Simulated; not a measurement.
**BRhSe3: from a guess to a relaxed structure**

The task: take a trial cell of BRhSe3 to zero force and stress.

Program: an electronic-structure code. Level of theory: DFT PBE, scalar-relativistic, plane waves, PAW. These are calculated values, not measurements.

3 further runs of the same task are left out: 2 that didn't finish, 1 set aside as unsound or not needed.

### Step 1. Starting point

The structure is cubic, space group Pm-3m (No. 221). Conventional cell: a = 5.082 Å, b = 5.082 Å, c = 5.082 Å, α = 90.00°, β = 90.00°, γ = 90.00°. B (site symmetry m-3m) is surrounded by 6 Se at 2.54 Å. Rh (site symmetry m-3m) is surrounded by 12 Se at 3.59 Å. Se (site symmetry 4/mmm) is surrounded by 2 B at 2.54 Å and 4 Rh at 3.59 Å and 8 Se at 3.59 Å.

As a file:

```cif
data_structure
_symmetry_space_group_name_H-M 'Pm-3m'
_symmetry_Int_Tables_number 221
_cell_length_a 5.0816
_cell_length_b 5.0816
_cell_length_c 5.0816
_cell_angle_alpha 90.000
_cell_angle_beta 90.000
_cell_angle_gamma 90.000
_cell_volume 131.22
loop_
_atom_site_label
_atom_site_type_symbol
_atom_site_symmetry_multiplicity
_atom_site_Wyckoff_symbol
_atom_site_fract_x
_atom_site_fract_y
_atom_site_fract_z
_atom_site_occupancy
B1 B 1 a 0.00000 0.00000 0.00000 1
Rh1 Rh 1 b 0.50000 0.50000 0.50000 1
Se1 Se 3 d 0.50000 0.00000 0.00000 1
```

The cell is invented: random cell by space group and Wyckoff sites (Pm-3m, No. 221). Its size is a rough estimate.

### Step 2. The guess as it stands, on a coarse mesh

Input file input.yaml:

```yaml
crystal:
  lattice:
    - [5.08164592, 0.0, 0.0]
    - [0.0, 5.08164592, 0.0]
    - [0.0, 0.0, 5.08164592]
  atoms:
    - { symbol: B, position: [0.0, 0.0, 0.0] }
    - { symbol: Rh, position: [0.5, 0.5, 0.5], spin: 1.0 }
    - { symbol: Se, position: [0.5, 0.0, 0.0] }
    - { symbol: Se, position: [0.0, 0.5, 0.0] }
    - { symbol: Se, position: [0.0, 0.0, 0.5] }
basis:
  ecutwfc: 420
kpoints:
  mp_grid: { grid: [4, 4, 4] }
hamiltonian:
  xc: pbe
scf:
  occupations: { method: gaussian, width: 0.1 }
  lower_state_search: "off"
output:
  forces: true
  stress: true
  eigenvalues: true
  populations: true
magnetization:
  spin_polarized: true
```

Run with:

```console
> dft run input.yaml --threads 1 --pin off --max-ram 2560MiB --backend cpu --events-out ev --progress --plain --runs-dir out
```

Log (excerpt; [...] marks lines left out):

```text
[...]
SCF converged after 20 iterations
an eigenvalue changed by more than its tolerance at an iteration that met the thresholds in force, so the SCF went on 1 time: the last check found none over its tolerance
Magnetization: 2.3664 μB (35.1832 up, 32.8168 down)
Absolute magnetization: 2.3795 μB (∫|ρ↑−ρ↓|, with the PAW one-centre terms)
Spin contamination: 0.0951 ħ² per cell (⟨S²⟩ above its minimum at these occupations)
Per-site moments (μB) at R_I (Å): [(-0.0010191107221668295, 1.048089471), (1.6310542142504565, 1.4822223444686429), (0.15904942307062686, 1.048089471), (0.15904942307062633, 1.048089471), (0.15904942307062722, 1.048089471)]
Free energy (F): -22958.564208 eV
[...]
E sigma→0 (E₀):  -22958.546652 eV
Entropy (-TS):   -0.035114 eV (-7.023 meV/atom)
Fermi energy:    5.776283 eV
[...]
--- Forces (eV/Å), atoms counted from 1 ---
  atom   1  B      0.00000000     0.00000000     0.00000000
  atom   2  Rh     0.00000000    -0.00000000     0.00000000
  atom   3  Se    -0.00000000    -0.00000000     0.00000000
  atom   4  Se     0.00000000     0.00000000     0.00000000
  atom   5  Se    -0.00000000     0.00000000    -0.00000000
[...]
--- Stress (GPa, compression-positive) ---
      -13.203446       0.000000      -0.000000
       -0.000000     -13.203446       0.000000
        0.000000       0.000000     -13.203446
  P = ⅓ Tr σ = -13.2034 GPa (-132.034 kbar)
--- Band table (eV; the first three rows and the last of 20) ---
[...]
--- Löwdin populations: 5 sites ---
  site symbol       q [e]    m [muB]
     0      B      3.3163    -0.0070
     1     Rh     16.6063     1.6048
     2     Se     15.9764     0.2549
     3     Se     15.9764     0.2549
     4     Se     15.9764     0.2549
  spilling = 0.002179 (of n_electrons = 68.000000)
```

Run time: 12 s. Hardware: 1 thread of Intel Xeon at 2.80GHz (Skylake/Cascade Lake), shared host; peak memory 0.51 GiB.

Site by site:

| atom | moment in the atom's sphere (μB) | Löwdin electrons |
| --- | --- | --- |
| B1 | 0.00 | 3.32 |
| Rh2 | 1.63 | 16.61 |
| Se3 | 0.16 | 15.98 |
| Se4 | 0.16 | 15.98 |
| Se5 | 0.16 | 15.98 |

Read-out: pressure -13.2 GPa, largest force 0.00 eV/Å, gap on this mesh none (metal). A cheap, loose relaxation comes first.

### Step 3. A loose first relaxation

input.yaml, as its differences from that of step 2:

```diff
@@ -27 +27,6 @@
   spin_polarized: true
+relax:
+  adjacent_minimum: "off"
+  f_tol: 0.04
+  max_steps: 70
+  cell: { stress_tol: 0.4 }
```

Run with:

```console
> dft run input.yaml --threads 1 --pin off --max-ram 2560MiB --backend cpu --events-out ev --progress --plain --runs-dir out
```

Log:

```text
Warning: RAYON_NUM_THREADS=1 ignored (pool sized by the plan → 1); use --threads N
Engine: dft, x86_64-unknown-linux-gnu
Pseudopotentials: kind: paw
Pseudopotential: B, paw, valence charge 3, recommended cutoff 420 eV (normal), B.paw
Pseudopotential: Rh, paw, valence charge 17, recommended cutoff 420 eV (normal), Rh.paw
Pseudopotential: Se, paw, valence charge 16, recommended cutoff 420 eV (normal), Se.paw
Functional definition: PBE
  parameter kappa = 0.804
  parameter beta = 0.06672455060314922
  exchange = pbe_x(kappa = kappa, mu = beta*pi^2/3)
  correlation = pbe_c(beta = beta)
Crystal: 5 atoms, lattice volume = 131.224 Å³
Basis set: ecut = 420 eV, 2553 PW (Γ), exchange–correlation on 72×72×72 points (8 copies of the dense FFT grid, shifted against one another)
Bands: 42, of which v1, the nominal top of the filled ones, is band 34 counted from 1 (33 counted from 0)
Symmetry: 48 space group operations
Space group: Pm-3m (ITA 221), of the structure as read, at distance tolerance 5.1e-5 Å
Magnetic group: BNS 221.92 (UNI 1594), of the structure as read, at distance tolerance 5.1e-5 Å
k-points: 10 of 64
Non-local potential: B, projectors of the file, l = 0: 2, l = 1: 2, l = 2: 1
Non-local potential: Rh, projectors of the file, l = 0: 3, l = 1: 2, l = 2: 2, l = 3: 1
Non-local potential: Se, projectors of the file, l = 0: 2, l = 1: 2, l = 2: 3, l = 3: 1
PAW form: soft (Blöchl's): semilocal exchange-correlation on the pseudo side does not see the compensation charge
PAW one-centre angular grid: B, 110 points (default); XC on 64 Gauss nodes
PAW one-centre angular grid: Rh, 590 points (default); XC on 64 Gauss nodes
PAW one-centre angular grid: Se, 590 points (default); XC on 64 Gauss nodes
Initial density: superposition of atomic densities (chi_scale 0.1, normalization cell)
Starting moments: Σ|m| = 1 μB on 1 of 5 sites
Initial wavefunctions: pseudopotential atomic-orbital guess
Functional: x = pbe(κ = 0.804, μ = 0.2195149727645171), c = pbe(β = 0.06672455060314922)
SCF iter   1: F=—  HF=-22958.801078 eV  |F-HF|=—  |Δ(HF+E_count)|=         —  Δρ=3.73e-2 (↑1.20e-2 ↓3.73e-2)  dr2=7.67e0  dr2_m=2.62e-1  M=1.926 μB ∫|m|=1.931 μB  β_m=1.00  ethr=3.10e-3  ⟨swp⟩=5.7  Hψ=2716  notcnv=0
preconditioner: auto → Kerker (q_TF=auto, 2.445 Å⁻¹)  [metal: Δε(μ)=0.034 eV  Ē_g=6.938 eV  σ=0.100 eV  W_gap=0.19  n_scr=26 (ndim 8)  ℏωp=17.8 eV  f_vac=0.015  D(μ)=10.09/eV (n_scr^D=122)]
spin=Collinear: Kerker preconditioning applied to the charge; magnetization (m = ρ↑ − ρ↓) channel mixes plain (no charge-response kernel on spin).
SCF iter   2: F=—  HF=-22958.743200 eV  |F-HF|=—  |Δ(HF+E_count)|=   5.79e-2  Δρ=3.94e-2 (↑1.02e-2 ↓3.94e-2)  dr2=5.17e0  dr2_m=3.61e-1  M=1.103 μB ∫|m|=1.140 μB  β_m=0.30  ethr=3.10e-3  ⟨swp⟩=2.0  Hψ=1224  notcnv=0  defer=25
SCF iter   3: F=—  HF=-22958.540925 eV  |F-HF|=—  |Δ(HF+E_count)|=   2.02e-1  Δρ=9.33e-3 (↑4.20e-3 ↓9.33e-3)  dr2=2.59e-1  dr2_m=1.54e-2  M=1.735 μB ∫|m|=1.765 μB  β_m=1.00  ethr=3.10e-3  ⟨swp⟩=1.8  Hψ=969  notcnv=0  defer=19
SCF iter   4: F=—  HF=-22958.547389 eV  |F-HF|=—  |Δ(HF+E_count)|=   6.46e-3  Δρ=8.89e-3 (↑3.27e-3 ↓8.89e-3)  dr2=2.99e-1  dr2_m=1.83e-2  M=1.665 μB ∫|m|=1.686 μB  β_m=0.30  ethr=3.80e-4  ⟨swp⟩=2.0  Hψ=1238  notcnv=0  defer=26
SCF iter   5: F=—  HF=-22958.544102 eV  |F-HF|=—  |Δ(HF+E_count)|=   3.29e-3  Δρ=2.40e-3 (↑1.59e-3 ↓2.40e-3)  dr2=1.79e-2  dr2_m=3.21e-3  M=1.827 μB ∫|m|=1.846 μB  β_m=1.00  ethr=3.80e-4  ⟨swp⟩=1.0  Hψ=934  notcnv=0  defer=32
SCF iter   6: F=—  HF=-22958.549767 eV  |F-HF|=—  |Δ(HF+E_count)|=   5.67e-3  Δρ=1.90e-3 (↑8.70e-4 ↓1.90e-3)  dr2=1.25e-2  dr2_m=1.27e-3  M=1.876 μB ∫|m|=1.897 μB  β_m=0.30  ethr=2.64e-5  ⟨swp⟩=2.2  Hψ=1031  notcnv=0  defer=32
SCF iter   7: F=—  HF=-22958.554505 eV  |F-HF|=—  |Δ(HF+E_count)|=   4.74e-3  Δρ=1.43e-3 (↑9.03e-4 ↓1.43e-3)  dr2=3.71e-3  dr2_m=1.29e-3  M=1.943 μB ∫|m|=1.963 μB  β_m=1.00  ethr=1.83e-5  ⟨swp⟩=1.0  Hψ=826  notcnv=0  defer=32
SCF iter   8: F=—  HF=-22958.557447 eV  |F-HF|=—  |Δ(HF+E_count)|=   2.94e-3  Δρ=8.56e-4 (↑6.04e-4 ↓8.56e-4)  dr2=1.88e-4  dr2_m=5.29e-4  M=2.020 μB ∫|m|=2.041 μB  β_m=1.00  ethr=5.45e-6  ⟨swp⟩=2.2  Hψ=1122  notcnv=0  defer=32
SCF iter   9: F=—  HF=-22958.560072 eV  |F-HF|=—  |Δ(HF+E_count)|=   2.63e-3  Δρ=1.23e-3 (↑6.98e-4 ↓1.23e-3)  dr2=3.28e-3  dr2_m=7.46e-4  M=2.108 μB ∫|m|=2.131 μB  β_m=1.00  ethr=2.76e-7  ⟨swp⟩=2.0  Hψ=1421  notcnv=0  defer=32
SCF iter  10: F=—  HF=-22958.561376 eV  |F-HF|=—  |Δ(HF+E_count)|=   1.30e-3  Δρ=6.23e-4 (↑5.68e-4 ↓6.23e-4)  dr2=5.12e-4  dr2_m=3.08e-4  M=2.169 μB ∫|m|=2.195 μB  β_m=1.00  ethr=2.76e-7  ⟨swp⟩=2.0  Hψ=1306  notcnv=0  defer=32
SCF iter  11: F=—  HF=-22958.562581 eV  |F-HF|=—  |Δ(HF+E_count)|=   1.20e-3  Δρ=4.76e-4 (↑4.38e-4 ↓4.76e-4)  dr2=6.95e-5  dr2_m=2.11e-4  M=2.219 μB ∫|m|=2.247 μB  β_m=0.30  ethr=2.76e-7  ⟨swp⟩=2.0  Hψ=1146  notcnv=0  defer=32
Mixer restart at iter 11: flushing history
spin-set hold released at iteration 11 (site moments contracting): the magnetisation degrees of freedom join the quasi-Newton model from the next iteration; the mixer history was flushed
SCF iter  12: F=—  HF=-22958.563104 eV  |F-HF|=—  |Δ(HF+E_count)|=   5.22e-4  Δρ=4.70e-4 (↑4.06e-4 ↓4.70e-4)  dr2=1.09e-4  dr2_m=1.90e-4  M=2.232 μB ∫|m|=2.262 μB  β_m=0.65  ethr=1.02e-7  ⟨swp⟩=2.0  Hψ=1229  notcnv=0  defer=32
SCF iter  13: F=—  HF=-22958.564130 eV  |F-HF|=—  |Δ(HF+E_count)|=   1.03e-3  Δρ=1.12e-3 (↑3.04e-4 ↓1.12e-3)  dr2=5.59e-3  dr2_m=2.51e-4  M=2.265 μB ∫|m|=2.298 μB  β_m=0.38  ethr=1.02e-7  ⟨swp⟩=2.2  Hψ=1521  notcnv=0  defer=32  recentre
SCF iter  14: F=—  HF=-22958.563905 eV  |F-HF|=—  |Δ(HF+E_count)|=   2.25e-4  Δρ=4.31e-4 (↑2.92e-4 ↓4.31e-4)  dr2=1.69e-4  dr2_m=1.34e-4  M=2.281 μB ∫|m|=2.314 μB  β_m=0.73  ethr=1.02e-7  ⟨swp⟩=2.0  Hψ=1191  notcnv=0  defer=32
SCF iter  15: F=—  HF=-22958.564195 eV  |F-HF|=—  |Δ(HF+E_count)|=   2.90e-4  Δρ=2.35e-4 (↑6.15e-5 ↓2.35e-4)  dr2=1.34e-4  dr2_m=2.32e-5  M=2.344 μB ∫|m|=2.382 μB  β_m=0.86  ethr=1.02e-7  ⟨swp⟩=2.3  Hψ=1429  notcnv=0  defer=32
SCF iter  16: F=—  HF=-22958.564218 eV  |F-HF|=—  |Δ(HF+E_count)|=   2.29e-5  Δρ=2.66e-4 (↑1.38e-5 ↓2.66e-4)  dr2=2.31e-4  dr2_m=2.11e-5  M=2.353 μB ∫|m|=2.392 μB  β_m=0.93  ethr=1.02e-7  ⟨swp⟩=1.7  Hψ=876  notcnv=0  defer=32
SCF iter  17: F=—  HF=-22958.564217 eV  |F-HF|=—  |Δ(HF+E_count)|=   8.51e-7  Δρ=7.90e-5 (↑7.63e-6 ↓7.90e-5)  dr2=2.41e-5  dr2_m=1.63e-6  M=2.363 μB ∫|m|=2.404 μB  β_m=0.70  ethr=1.02e-7  ⟨swp⟩=1.8  Hψ=891  notcnv=0  defer=32
SCF iter  18: F=—  HF=-22958.564208 eV  |F-HF|=—  |Δ(HF+E_count)|=   8.50e-6  Δρ=1.03e-5 (↑3.29e-6 ↓1.03e-5)  dr2=5.96e-7  dr2_m=2.43e-8  M=2.367 μB ∫|m|=2.407 μB  β_m=0.65  ethr=3.55e-8  ⟨swp⟩=1.0  Hψ=807  notcnv=0  defer=32
iter 19 did not close the SCF: its close was put off until two iterations running show no level that it waits for move by more than its bar (scf_convergence_deferred on its scf_iter line)
SCF iter  19: F=-22958.564208 eV  HF=-22958.564208 eV  |F-HF|=1.83e-8  |Δ(HF+E_count)|=   8.85e-9  Δρ=1.82e-6 (↑1.60e-6 ↓1.82e-6)  dr2=3.10e-8  dr2_m=1.21e-9  M=2.367 μB ∫|m|=2.408 μB  β_m=0.68  ethr=1.47e-10  ⟨swp⟩=7.6  Hψ=2996  notcnv=0
iter 20 did not close the SCF: its close was put off until two iterations running show no level that it waits for move by more than its bar (scf_convergence_deferred on its scf_iter line)
SCF iter  20: F=-22958.564208 eV  HF=-22958.564208 eV  |F-HF|=3.06e-10  |Δ(HF+E_count)|=   5.13e-9  Δρ=1.16e-6 (↑4.41e-7 ↓1.16e-6)  dr2=2.42e-9  dr2_m=5.14e-10  M=2.366 μB ∫|m|=2.407 μB  β_m=0.84  ethr=4.56e-11  ⟨swp⟩=1.6  Hψ=2439  notcnv=0
SCF iter  21: F=-22958.564208 eV  HF=-22958.564208 eV  |F-HF|=2.92e-9  |Δ(HF+E_count)|=  9.28e-10  Δρ=1.04e-6 (↑1.75e-7 ↓1.04e-6)  dr2=3.69e-9  dr2_m=2.96e-10  M=2.366 μB ∫|m|=2.407 μB  ethr=3.56e-12  ⟨swp⟩=1.2  Hψ=1775  notcnv=0
SCF 1 converged in 21 iterations: F = -22958.564208 eV  dr2 = 3.69e-9
relax step   1: F+E_penalty+E_count = -22958.56420841 eV  Δ(F+E_penalty+E_count) = +0.000e0 eV  max|allowed force component| = 1.729e-28 eV/Å  Δτ_max = 0.0000 Å  P = -13.203 GPa  Ω = 131.224 Å³  (21 SCF iters, dr2 threshold 1.00e-7 eV, accepted)
[... 24 lines left out ...]
relax step   2: F+E_penalty+E_count = -22960.07423522 eV  Δ(F+E_penalty+E_count) = -1.510e0 eV  max|allowed force component| = 4.706e-29 eV/Å  Δτ_max = 0.0000 Å  P = -13.241 GPa  Ω = 112.953 Å³  energy of the carried Pulay correction = +3.178e-3 eV  (15 SCF iters, dr2 threshold 5.00e-7 eV, accepted)
[... 24 lines left out ...]
relax step   3: F+E_penalty+E_count = -22961.29632212 eV  Δ(F+E_penalty+E_count) = -1.222e0 eV  max|allowed force component| = 9.834e-30 eV/Å  Δτ_max = 0.0000 Å  P = -9.403 GPa  Ω = 96.462 Å³  energy of the carried Pulay correction = +6.487e-3 eV  (15 SCF iters, dr2 threshold 5.00e-7 eV, accepted)
[... 25 lines left out ...]
relax step   4: F+E_penalty+E_count = -22961.73177950 eV  Δ(F+E_penalty+E_count) = -4.355e-1 eV  max|allowed force component| = 8.191e-30 eV/Å  Δτ_max = 0.0000 Å  P = +1.862 GPa  Ω = 81.659 Å³  energy of the carried Pulay correction = +9.893e-3 eV  (13 SCF iters, dr2 threshold 5.00e-7 eV, accepted)
[... 21 lines left out ...]
relax step   5: F+E_penalty+E_count = -22961.74028743 eV  Δ(F+E_penalty+E_count) = -8.508e-3 eV  max|allowed force component| = 2.229e-29 eV/Å  Δτ_max = 0.0000 Å  P = -0.299 GPa  Ω = 83.564 Å³  energy of the carried Pulay correction = +9.429e-3 eV  (10 SCF iters, dr2 threshold 5.00e-7 eV, accepted)
[... 13 lines left out ...]
relax step   6: F+E_penalty+E_count = -22961.73496959 eV  Δ(F+E_penalty+E_count) = +5.318e-3 eV  max|allowed force component| = 1.085e-29 eV/Å  Δτ_max = 0.0000 Å  P = -0.328 GPa  Ω = 83.564 Å³  stress off target by 3.28e-1 GPa  SCF on the basis re-selected at this cell (its energy is not comparable with the rows above)  (6 SCF iters)
basis re-selected at this cell: Δ(F+E_penalty+E_count) = +5.318e-3 eV, ΔP = -0.029 GPa vs the last step (what re-selecting the basis moved, of the pressure what is left beyond the Pulay correction that the steps carried, after the strain that the cell walked since its last selection, with what the two solves' SCF thresholds leave and, on support functions, any second-order correction that the steps lacked; it is no measure of the basis error at this ecutwfc). The dense FFT grid was sized anew with the basis: this SCF ran on 30×30×30 points, the steps before it on 36×36×36, so part of this shift can come from that change (see relax.cell in the input reference). This SCF's stress stands 3.28e-1 GPa from its target on what of the cell is left free (relax.cell.stress_tol is 4.00e-1 GPa) and its largest allowed force component is 1.08e-29 eV/Å (relax.f_tol is 4.00e-2 eV/Å): within both
SCF converged after 6 iterations
Magnetization: -0.0000 μB (34.0000 up, 34.0000 down)
Absolute magnetization: 0.0000 μB (∫|ρ↑−ρ↓|, with the PAW one-centre terms)
Spin contamination: 0.0000 ħ² per cell (⟨S²⟩ above its minimum at these occupations)
Per-site moments (μB) at R_I (Å): [(7.675679018301865e-7, 0.9017099874476796), (-6.339979005901915e-6, 1.2752104935757818), (-4.755380289982005e-6, 0.9017099874476796), (-4.755380289704426e-6, 0.9017099874476796), (-4.7553802897563845e-6, 0.9017099874476796)]
Free energy (F): -22961.734970 eV
Harris-Foulkes:  -22961.734970 eV  (|F-HF|=0.00e0)
Internal energy: -22961.705844 eV  (E = F + TS)
E sigma→0 (E₀):  -22961.720407 eV
Entropy (-TS):   -0.029126 eV (-5.825 meV/atom)
Fermi energy:    12.740289 eV
--- Per-component energies (eV) ---
  E_band       = -1182.255973
  E_kinetic    = 971.266536
  E_local      = -8200.765429  (includes V_loc(G=0)·N_el)
  E_nonlocal   = -1408.803356
  E_hartree    = 3844.884204
  E_xc         = -562.916712
  E_vxc        = -606.431220  (∫ρ·V_xc dr)
  E_paw        = -9405.120938  (= ΣΔE_a)
  E_vpaw       = 372.708397  (= ΣTr[D̂ρ^β])
  E_aug_tail   = -0.000841  (compensation charges beyond the density's cutoff)
  E_ewald      = -8200.249307
  E_smearing   = -0.029126  (= −TS)
  E_closure    = 0.000000  (closes the sum)
  Σ components = -22961.734970   (vs F -22961.734970, Δ=0.00e0)
--- Forces (eV/Å), atoms counted from 1 ---
  atom   1  B      0.00000000    -0.00000000     0.00000000
  atom   2  Rh    -0.00000000    -0.00000000     0.00000000
  atom   3  Se     0.00000000     0.00000000    -0.00000000
  atom   4  Se     0.00000000     0.00000000     0.00000000
  atom   5  Se    -0.00000000     0.00000000     0.00000000
  max |Σ_I F_I| component: 1.41e-29 eV/Å
--- Stress (GPa, compression-positive) ---
       -0.327639      -0.000000      -0.000000
       -0.000000      -0.327639      -0.000000
       -0.000000      -0.000000      -0.327639
  P = ⅓ Tr σ = -0.3276 GPa (-3.276 kbar)
--- Band table (eV; the first three rows and the last of 20) ---
  k-point 0 ↑: bands = ["-65.0632", "-35.8564", "-35.8516", "-35.8516", "-35.8516", "-35.8476", "-35.8476", "-35.8380", "-35.8380", "-35.8380", "-35.8360", "-35.8360", "-35.8324", "-35.8324", "-35.8324", "-35.8294", "-32.9740", "-32.9740", "-32.9740", "-3.8945", "0.4776", "0.4776", "5.4228", "5.4228", "5.4228", "9.1199", "11.1578", "11.1578", "11.1578", "11.1590", "11.1590", "11.5174", "11.5174", "11.5174", "11.9436", "11.9436", "11.9436", "15.4142", "19.0727", "19.0727", "19.0727", "20.0681"]
[... 3 lines left out ...]
--- Relaxed structure (5 steps of the walk, 5 accepted, 1 SCFs on fresh bases) ---
  F+E_penalty+E_count = -22961.73496959 eV   max|allowed force component| = 1.085e-29 eV/Å   (the final SCF, on the basis selected at the relaxed cell)
  cell:  # Å, volume = 83.5639 Å³
    - [4.371927211867537, -8.957580418426049e-34, 3.2098832406453926e-33]
    - [-1.9229206788491308e-33, 4.371927211867537, 0.0]
    - [3.2098832406453926e-33, 0.0, 4.371927211867537]
  atoms:
    - { symbol: B, position: [8.369523105374704e-36, 3.158310605929789e-37, -1.302803124837818e-36] }
    - { symbol: Rh, position: [0.5, 0.5, 0.5] }
    - { symbol: Se, position: [0.5, -3.0398739579507074e-36, -1.184366477211455e-37] }
    - { symbol: Se, position: [-5.25069138174995e-36, 0.5, -1.1843664772401864e-37] }
    - { symbol: Se, position: [-4.4611137303206486e-36, 9.080142991010467e-37, 0.5] }
--- Löwdin populations: 5 sites ---
  site symbol       q [e]    m [muB]
     0      B      3.5023     0.0000
     1     Rh     16.8625    -0.0000
     2     Se     15.7699    -0.0000
     3     Se     15.7699    -0.0000
     4     Se     15.7699    -0.0000
  spilling = 0.004787 (of n_electrons = 68.000000)
```

Run time: 62 s. Hardware: 1 thread of Intel Xeon at 2.80GHz (Skylake/Cascade Lake), shared host; peak memory 0.53 GiB.

Step by step:

| step | E - E(step 1) (eV/cell) | largest force component (eV/Å) | pressure (GPa) | volume (Å³) |
| --- | --- | --- | --- | --- |
| 1 | 0.0000 | 0.0000 | -13.20 | 131.22 |
| 2 | -1.5100 | 0.0000 | -13.24 | 112.95 |
| 3 | -2.7321 | 0.0000 | -9.40 | 96.46 |
| 4 | -3.1676 | 0.0000 | 1.86 | 81.66 |
| 5 | -3.1761 | 0.0000 | -0.30 | 83.56 |
| 6 | -3.1708 | 0.0000 | -0.33 | 83.56 |

Step 1 is the start. Step 6 repeats the geometry before it on a plane-wave basis chosen anew for that cell, so its energy need not be comparable with the rows above.

|  | before | after | change |
| --- | --- | --- | --- |
| a (Å) | 5.082 | 4.372 | -14.0 % |
| b (Å) | 5.082 | 4.372 | -14.0 % |
| c (Å) | 5.082 | 4.372 | -14.0 % |
| volume (Å³/atom) | 26.24 | 16.71 | -36.3 % |
| shortest distance (Å) | 2.541 | 2.186 | -14.0 % |
| space group (0.01 Å) | Pm-3m | Pm-3m | same |

The run keeps the 48 symmetry operations of the start, so it could not have lowered the symmetry.

By site:

| atom | Löwdin electrons |
| --- | --- |
| B1 | 3.50 |
| Rh2 | 16.86 |
| Se3 | 15.77 |
| Se4 | 15.77 |
| Se5 | 15.77 |

The Löwdin counts miss 0.33 of the 68 electrons, which the atomic orbitals do not span, so they are no charges.

(Continued in part 2 of 2.)
